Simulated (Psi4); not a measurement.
# GeF4 (tetrafluorogermane) at CCSD(T)/def2-SVP, part 2 of 2

Psi4 1.11.

## 3. The distorted shape

Input file job.dat:

```
memory 2200 MB

molecule {
  0 1
  F
  Ge 1 r2
  F 2 r3 1 a3
  F 2 r4 1 a4 3 d4
  F 2 r5 1 a5 4 d5

  r2 = 1.691498
  r3 = 1.9452
  a3 = 109.46869
  r4 = 1.691504
  a4 = 109.47443
  d4 = 120.00006
  r5 = 1.691499
  a5 = 109.47042
  d5 = 119.99831
  units angstrom
  symmetry c1
}

set basis def2-SVP
set puream true
set e_convergence 1e-09
set d_convergence 1e-08
set scf_type pk
set num_frozen_docc 13

e, wfn = energy("ccsd(t)", return_wfn=True)
```

The run is started by

```console
$ psi4 job.dat job.out -n 1
```

job.out:

```text
Psi4 1.11 release

   => Loading Basis Set <=

    Name: DEF2-SVP
    Role: ORBITAL
    Keyword: BASIS

         ---------------------------------------------------------
                                   SCF
                              RHF Reference
                        1 Threads,   2098 MiB Core
         ---------------------------------------------------------

  ==> Geometry <==

    Molecular point group: c1
    Full point group: C1

    Geometry (in Angstrom), charge = 0, multiplicity = 1:

       Center              X                  Y                   Z               Mass
    ------------   -----------------  -----------------  -----------------  -----------------
         F            0.000001044739     0.030311945211    -1.702213576633    18.998403162730
         GE           0.000001044739     0.030311945211    -0.010715576633    73.921177761000
         F            0.000001044739    -1.803668839155     0.637603420912    18.998403162730
         F            1.381080088835     0.827680231443     0.553208418322    18.998403162730
         F           -1.381086243306     0.827735450756     0.553095138593    18.998403162730

  Running in c1 symmetry.

  Rotational constants: A =      0.11630  B =      0.10385  C =      0.10385 [cm^-1]
  Rotational constants: A =   3486.48266  B =   3113.38826  C =   3113.27016 [MHz]
  Nuclear repulsion =  438.452739342612801

  Charge       = 0
  Multiplicity = 1
  Electrons    = 68
  Nalpha       = 34
  Nbeta        = 34

  ==> Algorithm <==

  SCF Algorithm Type is PK.
  DIIS enabled.
  MOM disabled.
  Fractional occupation disabled.
  Guess Type is SAD.
  Energy threshold   = 1.00e-09
  Density threshold  = 1.00e-08
  Integral threshold = 1.00e-12

  ==> Primary Basis <==

  Basis Set: DEF2-SVP
    Blend: DEF2-SVP
    Number of shells: 36
    Number of basis functions: 88
    Number of Cartesian functions: 95
    Spherical Harmonics?: true
    Max angular momentum: 2

  ==> Integral Setup <==

  Using in-core PK algorithm.
   Calculation information:
      Number of atoms:                   5
      Number of AO shells:              36
      Number of primitives:             78
      Number of atomic orbitals:        95
      Number of basis functions:        88

      Integral cutoff                 1.00e-12
      Number of threads:                 1

  Performing in-core PK
  Using 15338972 doubles for integral storage.
  We computed 182506 shell quartets total.
  Whereas there are 222111 unique shell quartets.

  ==> DiskJK: Disk-Based J/K Matrices <==

    J tasked:                  Yes
    K tasked:                  Yes
    wK tasked:                  No
    Memory [MiB]:             1573
    Schwarz Cutoff:          1E-12

  Minimum eigenvalue in the overlap matrix is 3.9072716047E-02.
  Reciprocal condition number of the overlap matrix is 1.2436409414E-02.
    Using symmetric orthogonalization.

  ==> Pre-Iterations <==

  SCF Guess: Superposition of Atomic Densities via on-the-fly atomic UHF (no occupation information).

   -------------------------
    Irrep   Nso     Nmo
   -------------------------
     A         88      88
   -------------------------
    Total      88      88
   -------------------------

  ==> Iterations <==

                        Total Energy        Delta E     RMS |[F,P]|

   @RHF iter SAD: -2467.66691626510101   -2.46767e+03   0.00000e+00
   @RHF iter   1: -2471.90825339358889   -4.24134e+00   2.23080e-02 ADIIS/DIIS
   @RHF iter   2: -2472.39288173114937   -4.84628e-01   1.46213e-02 ADIIS/DIIS
   @RHF iter   3: -2472.63939648586984   -2.46515e-01   1.14306e-03 ADIIS/DIIS
   @RHF iter   4: -2472.64179430608874   -2.39782e-03   3.06299e-04 ADIIS/DIIS
   @RHF iter   5: -2472.64204670973686   -2.52404e-04   3.88211e-05 DIIS
   @RHF iter   6: -2472.64205778185988   -1.10721e-05   1.24103e-05 DIIS
   @RHF iter   7: -2472.64205886134823   -1.07949e-06   6.00810e-06 DIIS
   @RHF iter   8: -2472.64205902231743   -1.60969e-07   9.67113e-07 DIIS
   @RHF iter   9: -2472.64205902777121   -5.45378e-09   1.58286e-07 DIIS
   @RHF iter  10: -2472.64205902798540   -2.14186e-10   5.03975e-08 DIIS
   @RHF iter  11: -2472.64205902801632   -3.09228e-11   1.18786e-08 DIIS
   @RHF iter  12: -2472.64205902801905   -2.72848e-12   1.28965e-09 DIIS
  Energy and wave function converged.

  ==> Post-Iterations <==

    Orbital Energies [Eh]
    ---------------------

    Doubly Occupied:

       1A   -405.390332     2A    -52.307655     3A    -46.410933
       4A    -46.410001     5A    -46.410001     6A    -26.347913
       7A    -26.347892     8A    -26.347891     9A    -26.295968
      10A     -7.373596    11A     -5.354104    12A     -5.354104
      13A     -5.353443    14A     -1.845357    15A     -1.845356
      16A     -1.835104    17A     -1.826577    18A     -1.826577
      19A     -1.624541    20A     -1.589545    21A     -1.589541
      22A     -1.516348    23A     -0.848954    24A     -0.757782
      25A     -0.757779    26A     -0.743338    27A     -0.712104
      28A     -0.712101    29A     -0.695742    30A     -0.695740
      31A     -0.692673    32A     -0.640451    33A     -0.639864
      34A     -0.639864

    Virtual:

      35A      0.049356    36A      0.176351    37A      0.181875
      38A      0.181888    39A      0.290368    40A      0.458901
      41A      0.470484    42A      0.470490    43A      0.615050
      44A      0.615065    45A      0.762519    46A      0.833645
      47A      0.833649    48A      1.451524    49A      1.451527
      50A      1.457118    51A      1.460611    52A      1.461750
      53A      1.461754    54A      1.504375    55A      1.567931
      56A      1.567932    57A      1.595415    58A      1.604934
      59A      1.604947    60A      1.967962    61A      1.967983
      62A      1.983613    63A      2.085580    64A      2.507550
      65A      2.507558    66A      2.646300    67A      2.678164
      68A      2.678180    69A      3.348984    70A      3.380115
      71A      3.380117    72A      3.391254    73A      3.393650
      74A      3.393651    75A      3.411993    76A      3.414989
      77A      3.414991    78A      3.463167    79A      3.463168
      80A      3.494641    81A      3.518320    82A      3.518325
      83A      3.584442    84A      3.665723    85A      3.665761
      86A      3.739778    87A      3.979528    88A      3.979536

    Final Occupation by Irrep:
              A
    DOCC [    34 ]
    NA   [    34 ]
    NB   [    34 ]

  @RHF Final Energy: -2472.64205902801905

   => Energetics <=

    Nuclear Repulsion Energy =            438.4527393426128015
    One-Electron Energy =               -4322.7112573411377525
    Two-Electron Energy =                1411.6164589705060735
    Total Energy =                      -2472.6420590280185934

Computation Completed

Properties will be evaluated at   0.000000,   0.000000,   0.000000 [a0]

Properties computed using the SCF density matrix

 Multipole Moments:

 ------------------------------------------------------------------------------------
     Multipole            Electronic (a.u.)      Nuclear  (a.u.)        Total (a.u.)
 ------------------------------------------------------------------------------------

 L = 1.  Multiply by 2.5417464519 to convert [e a0] to [Debye]
 Dipole X            :          0.0000155           -0.0000060            0.0000095
 Dipole Y            :          0.5439370           -0.1728885            0.3710485
 Dipole Z            :         -0.1922916            0.0611178           -0.1311738
 Magnitude           :                                                    0.3935525

 ------------------------------------------------------------------------------------

	total time  =          2 seconds =       0.03 minutes
 MINTS: Wrapper to libmints.

   Calculation information:
      Number of threads:                 1
      Number of atoms:                   5
      Number of AO shells:              36
      Number of SO shells:              36
      Number of primitives:             78
      Number of atomic orbitals:        95
      Number of basis functions:        88

      Number of irreps:                  1
      Integral cutoff                 1.00e-12
      Number of functions per irrep: [  88 ]

 OEINTS: Overlap, kinetic, potential, dipole, and quadrupole integrals
         stored in file 35.

      Computing two-electron integrals...done
      Computed 5564279 non-zero two-electron integrals.
        Stored in file 33.

	Wfn Parameters:
	--------------------
	Wavefunction         = CCSD_T
	Number of irreps     = 1
	Number of MOs        = 88
	Number of active MOs = 75
	AO-Basis             = NONE
	Semicanonical        = false
	Reference            = RHF
	Print Level          = 1

	IRREP	# MOs	# FZDC	# DOCC	# SOCC	# VIRT	# FZVR
	-----	-----	------	------	------	------	------
	 A	   88	    13	    21	    0	    54	    0
	Transforming integrals...
	IWL integrals will be deleted.
	(OO|OO)...
	Presorting SO-basis two-electron integrals.
	Sorting File: SO Ints (nn|nn) nbuckets = 1
	Constructing frozen core operators
	Starting first half-transformation.
	Sorting half-transformed integrals.
	First half integral transformation complete.
	Starting second half-transformation.
	Two-electron integral transformation complete.
	(OO|OV)...
	Starting second half-transformation.
	Two-electron integral transformation complete.
	(OO|VV)...
	Starting second half-transformation.
	Two-electron integral transformation complete.
	(OV|OO)...
	Starting first half-transformation.
	Sorting half-transformed integrals.
	First half integral transformation complete.
	Starting second half-transformation.
	Two-electron integral transformation complete.
	(OV|OV)...
	Starting second half-transformation.
	Two-electron integral transformation complete.
	(OV|VV)...
	Starting second half-transformation.
	Two-electron integral transformation complete.
	(VV|OO)...
	Starting first half-transformation.
	Sorting half-transformed integrals.
	First half integral transformation complete.
	Starting second half-transformation.
	Two-electron integral transformation complete.
	(VV|OV)...
	Starting second half-transformation.
	Two-electron integral transformation complete.
	(VV|VV)...
	Starting second half-transformation.
	Two-electron integral transformation complete.
	Frozen core energy     =  -2547.46777312677432

	Size of irrep 0 of <ab|cd> integrals:      8.503 (MW) /     68.024 (MB)
	Total:                                     8.503 (MW) /     68.024 (MB)

	Size of irrep 0 of <ia|bc> integrals:      3.307 (MW) /     26.454 (MB)
	Total:                                     3.307 (MW) /     26.454 (MB)

	Size of irrep 0 of tijab amplitudes:       1.286 (MW) /     10.288 (MB)
	Total:                                     1.286 (MW) /     10.288 (MB)

	Nuclear Rep. energy          =    438.45273934261280
	SCF energy                   =  -2472.64205902801905
	One-electron energy          =   -679.18337482642187
	Two-electron energy          =    315.55634958257150
	Reference energy             =  -2472.64205902801177

	total time  =          3 seconds =       0.05 minutes
            **************************
            *                        *
            *        CCENERGY        *
            *                        *
            **************************

    Nuclear Rep. energy (wfn)     =  438.452739342612801
    SCF energy          (wfn)     = -2472.642059028019048
    Reference energy    (file100) = -2472.642059028011772

    Input parameters:
    -----------------
    Wave function   =     CCSD_T
    Reference wfn   =     RHF
    Brueckner       =     No
    Memory (Mbytes) =     2200.0
    Maxiter         =     50
    R_Convergence   =     1.0e-07
    E_Convergence   =     1.0e-09
    Restart         =     Yes
    DIIS            =     Yes
    AO Basis        =     NONE
    ABCD            =     NEW
    Cache Level     =     2
    Cache Type      =     LOW
    Print Level     =     1
    Num. of threads =     1
    # Amps to Print =     10
    Print MP2 Amps? =     No
    Analyze T2 Amps =     No
    Print Pair Ener =     No
    Local CC        =     No
    SCS-MP2         =     False
    SCSN-MP2        =     False
    SCS-CCSD        =     False

MP2 correlation energy -0.9748306798437786
                Solving CC Amplitude Equations
                ------------------------------
  Iter             Energy              RMS        T1Diag      D1Diag    New D1Diag    D2Diag
  ----     ---------------------    ---------   ----------  ----------  ----------   --------
     0        -0.974830679843779    0.000e+00    0.000000    0.000000    0.000000    0.141605
     1        -0.940691667820150    9.002e-02    0.011739    0.038924    0.038924    0.135377
     2        -0.961797296480919    3.311e-02    0.010839    0.035557    0.035557    0.147298
     3        -0.967864880450097    1.286e-02    0.012756    0.042866    0.042866    0.152134
     4        -0.967490752826953    2.684e-03    0.013071    0.043958    0.043958    0.153152
     5        -0.967356331729422    9.744e-04    0.013143    0.044346    0.044346    0.153277
     6        -0.967377290493767    3.214e-04    0.013177    0.044516    0.044516    0.153342
     7        -0.967372787380310    1.117e-04    0.013184    0.044563    0.044563    0.153345
     8        -0.967368101612610    3.191e-05    0.013185    0.044574    0.044574    0.153342
     9        -0.967368778333981    1.148e-05    0.013185    0.044577    0.044577    0.153342
    10        -0.967368689526364    4.831e-06    0.013185    0.044579    0.044579    0.153343
    11        -0.967368585339491    1.567e-06    0.013185    0.044579    0.044579    0.153343
    12        -0.967368570178304    5.663e-07    0.013185    0.044579    0.044579    0.153343
    13        -0.967368545504678    2.385e-07    0.013185    0.044579    0.044579    0.153343
    14        -0.967368534720854    7.695e-08    0.013185    0.044579    0.044579    0.153343
    15        -0.967368533698534    2.982e-08    0.013185    0.044579    0.044579    0.153343
    16        -0.967368533715315    1.082e-08    0.013185    0.044579    0.044579    0.153343
    17        -0.967368534035084    4.510e-09    0.013185    0.044579    0.044579    0.153343

    Iterations converged.

    Largest TIA Amplitudes:
             12   1         0.0349564719
              9   0         0.0312005252
             11   2         0.0244780142
             10   3         0.0244759373
             19   2        -0.0198953592
             20   3        -0.0198947553
             16   2        -0.0173492900
             15   3        -0.0173491842
              9   4         0.0165008619
             12   0        -0.0164902595

    Largest TIjAb Amplitudes:
     18  18   0   0        -0.0470670252
     18  18   0   1         0.0224742641
     18  18   1   0         0.0224742641
     18  19   0   2        -0.0167679994
     19  18   2   0        -0.0167679994
     18  20   0   3        -0.0167675262
     20  18   3   0        -0.0167675262
      9   9   0   0        -0.0159897203
      3   3  32  32        -0.0152901526
      4   4  33  33        -0.0152899737

    SCF energy       (wfn)                    = -2472.642059028019048
    Reference energy (file100)                = -2472.642059028011772

    Opposite-spin MP2 correlation energy      =   -0.691455566718138
    Same-spin MP2 correlation energy          =   -0.283375113125640
    Singles MP2 correlation energy            =   -0.000000000000000
    MP2 correlation energy                    =   -0.974830679843779
      * MP2 total energy                      = -2473.616889707855535

    Opposite-spin CCSD correlation energy     =   -0.719758457585786
    Same-spin CCSD correlation energy         =   -0.247610076449298
    Singles CCSD correlation energy           =    0.000000000000000
    CCSD correlation energy                   =   -0.967368534035084
      * CCSD total energy                     = -2473.609427562046676

            **************************
            *                        *
            *        CCTRIPLES       *
            *                        *
            **************************

    Wave function   =    CCSD_T
    Reference wfn   =      RHF

    Nuclear Rep. energy (wfn)                =  438.452739342612801
    SCF energy          (wfn)                = -2472.642059028019048
    Reference energy    (file100)            = -2472.642059028011772
    CCSD energy         (file100)            =   -0.967368534035084
    Total CCSD energy   (file100)            = -2473.609427562046676

    Number of ijk index combinations:             1771
    Approx. words needed per explicit thread:          629856
    Number of threads for explicit ijk threading:    1

    MKL num_threads set to 1 for explicit threading.

    (T) energy                                =   -0.018363637918777
      * CCSD(T) total energy                  = -2473.627791199965486

    Psi4 run time: 0:00:57.09
```

Wall time 59 s (1 thread of Intel Xeon Platinum 8375C at 2.90GHz (Ice Lake), shared host); peak memory 0.52 GiB.

## 4. Results

This closing draws on all 2 parts.

Level: CCSD(T)/def2-SVP, 13 core orbitals frozen.

| quantity | value |
| --- | --- |
| first shape: total energy | -2473.65373 Eh |
| first shape: HOMO energy (Hartree–Fock orbitals) | -18.51 eV |
| first shape: LUMO energy (Hartree–Fock orbitals) | 2.45 eV |
| first shape: HOMO–LUMO gap (Hartree–Fock orbitals) | 20.96 eV |
| first shape: correlation energy (13 core orbitals frozen) | -977.4 mEh |
| first shape: (T) correction | -17.08 mEh |
| first shape: T1 diagnostic | 0.012 |
| distorted shape: total energy | -2473.62779 Eh |
| distorted shape: HOMO energy (Hartree–Fock orbitals) | -17.41 eV |
| distorted shape: LUMO energy (Hartree–Fock orbitals) | 1.34 eV |
| distorted shape: HOMO–LUMO gap (Hartree–Fock orbitals) | 18.75 eV |
| distorted shape: correlation energy (13 core orbitals frozen) | -985.7 mEh |
| distorted shape: (T) correction | -18.36 mEh |
| distorted shape: T1 diagnostic | 0.013 |
| energy change with the Ge2–F3 bond stretched from 1.691 to 1.945 Å | 0.706 eV |

In words: With the Ge2–F3 bond stretched from 1.691 to 1.945 Å the energy rises by 0.71 eV (68.1 kJ/mol). The first shape isn't relaxed at this level, so the change isn't measured from a minimum. The triples (first shape) make up 1.7 % of the correlation energy. The triples (distorted shape) make up 1.9 % of the correlation energy.
